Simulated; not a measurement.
# InBi: the cost of one run

Method: DFT PBE, scalar-relativistic, plane waves, PAW.

### 1 Starting point

The structure is cubic, space group P2_13 (No. 198). Conventional cell: a = 6.679 Å, b = 6.679 Å, c = 6.679 Å, α = 90.00°, β = 90.00°, γ = 90.00°. Around In (site symmetry 3) lie 7 Bi at 3.35 to 3.76 Å. Bi (site symmetry 3) has 7 In at 3.35 to 3.76 Å as nearest neighbours.

Structure file:

```
CELL_PARAMETERS angstrom
6.67899 0.00000 0.00000
0.00000 6.67899 0.00000
0.00000 0.00000 6.67899
ATOMIC_POSITIONS crystal
In 0.13400 0.13400 0.13400
In 0.36600 0.86600 0.63400
In 0.63400 0.36600 0.86600
In 0.86600 0.63400 0.36600
Bi 0.84450 0.84450 0.84450
Bi 0.65550 0.15550 0.34450
Bi 0.34450 0.65550 0.15550
Bi 0.15550 0.34450 0.65550
```

(A quick probe on a coarse mesh, which set the mesh and smearing, is not shown.)

### 3 Coarse relaxation

The input, input.yaml:

```yaml
crystal:
  lattice:
    - [6.6789877152, 0.0, 0.0]
    - [0.0, 6.6789877152, 0.0]
    - [0.0, 0.0, 6.6789877152]
  atoms:
    - { symbol: In, position: [0.134, 0.134, 0.134] }
    - { symbol: In, position: [0.366, 0.866, 0.634] }
    - { symbol: In, position: [0.634, 0.366, 0.866] }
    - { symbol: In, position: [0.866, 0.634, 0.366] }
    - { symbol: Bi, position: [0.8445, 0.8445, 0.8445] }
    - { symbol: Bi, position: [0.6555, 0.1555, 0.3445] }
    - { symbol: Bi, position: [0.3445, 0.6555, 0.1555] }
    - { symbol: Bi, position: [0.1555, 0.3445, 0.6555] }
basis:
  ecutwfc: 420
kpoints:
  mp_grid: { grid: [4, 4, 4] }
hamiltonian:
  xc: pbe
scf:
  occupations: { method: gaussian, width: 0.1 }
  lower_state_search: "off"
output:
  forces: true
  stress: true
  eigenvalues: true
relax:
  adjacent_minimum: "off"
  f_tol: 0.04
  max_steps: 70
  cell: { stress_tol: 0.4 }
```

Run with:

```sh
$ dft run input.yaml --threads 1 --pin off --max-ram 2560MiB --backend cpu --events-out ev --progress --plain --runs-dir out
```

**Question.** How long does this run take on 1 thread of Arm Neoverse V1, shared host, and how much memory does it need?

About 1.8 min, with a peak of 0.53 GiB.
